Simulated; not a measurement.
# Sc2GaN3: one candidate of a structure search

Where does this trial cell of Sc2GaN3 go when cell and atoms are let free?

Program: an electronic-structure code. Level of theory: DFT PBE, scalar-relativistic, plane waves, PAW. These are calculated values, not measurements.

## 1. The starting structure

The structure is tetragonal, space group I4/mmm (No. 139). The conventional cell has a = 3.439 Å, b = 3.439 Å, c = 14.592 Å, α = 90.00°, β = 90.00°, γ = 90.00°. Sc (site symmetry 4mm) is surrounded by 6 N at 2.43 Å. Ga (site symmetry 4/mmm) has 6 N at 2.43 Å as nearest neighbours. Around N (site symmetry 4mm) lie 5 Sc at 2.43 Å and 1 Ga at 2.43 Å. N (site symmetry 4/mmm) is surrounded by 4 Ga at 2.43 Å and 2 Sc at 2.43 Å.

Coordinates:

```xyz
6
Lattice="-1.7197 1.7197 7.2961 1.7197 -1.7197 7.2961 1.7197 1.7197 -7.2961" Properties=species:S:1:pos:R:3 pbc="T T T"
Sc    0.0000    0.0000   12.1602
Sc    0.0000    0.0000    2.4320
Ga    0.0000    0.0000    7.2961
N     0.0000    0.0000    9.7282
N     0.0000    0.0000    4.8641
N     0.0000    0.0000    0.0000
```

The start is an ordering of an alloy on its end members' structure types: elements ordered on the sites of the GaN type, Ga/Sc on Ga (I4/mmm, No. 139).

## 2. Probe: one point on a coarse mesh

Input file input.yaml:

```yaml
crystal:
  lattice:
    - [-1.71971076, 1.71971076, 7.29611482]
    - [1.71971076, -1.71971076, 7.29611482]
    - [1.71971076, 1.71971076, -7.29611482]
  atoms:
    - { symbol: Sc, position: [0.83333333, 0.83333333, 0.0] }
    - { symbol: Sc, position: [0.16666667, 0.16666667, 0.0] }
    - { symbol: Ga, position: [0.5, 0.5, 0.0] }
    - { symbol: "N", position: [0.66666667, 0.66666667, 0.0] }
    - { symbol: "N", position: [0.33333333, 0.33333333, 0.0] }
    - { symbol: "N", position: [0.0, 0.0, 0.0] }
basis:
  ecutwfc: 420
kpoints:
  mp_grid: { grid: [8, 8, 8] }
hamiltonian:
  xc: pbe
scf:
  occupations: { method: gaussian, width: 0.1 }
  lower_state_search: "off"
output:
  forces: true
  stress: true
  eigenvalues: true
```

Command:

```
$ dft run input.yaml --threads 1 --pin off --max-ram 2560MiB --backend cpu --events-out ev --progress --plain --runs-dir out
```

Standard output, cut to the lines that bear on the results:

```text
Warning: RAYON_NUM_THREADS=1 ignored (pool sized by the plan → 1); use --threads N
[...]
Pseudopotentials: kind: paw
Pseudopotential: Sc, paw, valence charge 11, recommended cutoff 420 eV (normal), Sc.paw
Pseudopotential: Ga, paw, valence charge 13, recommended cutoff 420 eV (normal), Ga.paw
Pseudopotential: N, paw, valence charge 5, recommended cutoff 420 eV (normal), N.paw
Functional definition: PBE
[...]
Crystal: 6 atoms, lattice volume = 86.310 Å³
Basis set: ecut = 420 eV, 1657 PW (Γ), FFT grids on a1+a3, a2+a3, a3, exchange–correlation on 48×48×108 points (8 copies of the dense FFT grid, shifted against one another)
Bands: 31, of which v1, the nominal top of the filled ones, is band 25 counted from 1 (24 counted from 0)
[...]
SCF converged after 7 iterations
Free energy (F): -9211.550979 eV
[...]
E sigma→0 (E₀):  -9211.550755 eV
Entropy (-TS):   -0.000446 eV (-0.074 meV/atom)
Fermi energy:    8.688357 eV
[...]
--- Forces (eV/Å), atoms counted from 1 ---
  atom   1  Sc     0.00000000    -0.00000000     0.50650876
  atom   2  Sc    -0.00000000    -0.00000000    -0.50650876
  atom   3  Ga     0.00000000    -0.00000000    -0.00000000
  atom   4  N      0.00000000    -0.00000000     0.28453859
  atom   5  N     -0.00000000     0.00000000    -0.28453859
  atom   6  N     -0.00000000    -0.00000000     0.00000000
[...]
--- Stress (GPa, compression-positive) ---
      -29.060511      -0.000000       0.000000
       -0.000000     -29.060511      -0.000000
        0.000000      -0.000000     -28.808345
  P = ⅓ Tr σ = -28.9765 GPa (-289.765 kbar)
--- Band table (eV; the first three rows and the last of 59) ---
[...]
```

Run time: 7.7 s. Hardware: 1 thread of Intel Xeon Platinum 8259CL at 2.50GHz (Skylake/Cascade Lake), shared host; peak memory 0.46 GiB.

The probe gives pressure -29.0 GPa, largest force 0.51 eV/Å, gap on this mesh none (metal). A cheap, loose relaxation comes first.

## 3. Spin check on a coarse mesh

Changes to input.yaml since step 2:

```diff
@@ -9,5 +9,5 @@
     - { symbol: Ga, position: [0.5, 0.5, 0.0] }
-    - { symbol: "N", position: [0.66666667, 0.66666667, 0.0] }
-    - { symbol: "N", position: [0.33333333, 0.33333333, 0.0] }
-    - { symbol: "N", position: [0.0, 0.0, 0.0] }
+    - { symbol: "N", position: [0.66666667, 0.66666667, 0.0], spin: 1.0 }
+    - { symbol: "N", position: [0.33333333, 0.33333333, 0.0], spin: 1.0 }
+    - { symbol: "N", position: [0.0, 0.0, 0.0], spin: 1.0 }
 basis:
@@ -25 +25,4 @@
   eigenvalues: true
+  populations: true
+magnetization:
+  spin_polarized: true
```

Command:

```
$ dft run input.yaml --threads 1 --pin off --max-ram 2560MiB --backend cpu --events-out ev --progress --plain --runs-dir out
```

Standard output, cut to the lines that bear on the results:

```text
[...]
SCF converged after 19 iterations
Magnetization: 0.0000 μB (25.0000 up, 25.0000 down)
Absolute magnetization: 0.0000 μB (∫|ρ↑−ρ↓|, with the PAW one-centre terms)
Spin contamination: 0.0000 ħ² per cell (⟨S²⟩ above its minimum at these occupations)
[...]
        0.000000       0.000000     -28.808441
  P = ⅓ Tr σ = -28.9767 GPa (-289.767 kbar)
--- Band table (eV; the first three rows and the last of 118) ---
[...]
--- Löwdin populations: 6 sites ---
  site symbol       q [e]    m [muB]
     0     Sc      9.8933    -0.0000
     1     Sc      9.8933    -0.0000
     2     Ga     12.4911    -0.0000
     3      N      5.8895    -0.0000
     4      N      5.8895    -0.0000
     5      N      5.7550     0.0000
  spilling = 0.003766 (of n_electrons = 50.000000)
```

It took 33 s on 1 thread of Intel Xeon Platinum 8259CL at 2.50GHz (Skylake/Cascade Lake), shared host; peak memory 0.55 GiB.

Per atom:

| atom | Löwdin electrons |
| --- | --- |
| Sc1 | 9.89 |
| Sc2 | 9.89 |
| Ga3 | 12.49 |
| N4 | 5.89 |
| N5 | 5.89 |
| N6 | 5.75 |

The Löwdin counts miss 0.19 of the 50 electrons, which the atomic orbitals do not span, so they are no charges.

The same cell is solved with trial moments on N. The largest site moment that stays is 0.00 μB and the cell's total 0.00 μB. The workflow keeps spin only above 0.25 μB on a site, so the next run goes without spin.

[end of part 1 of 3]
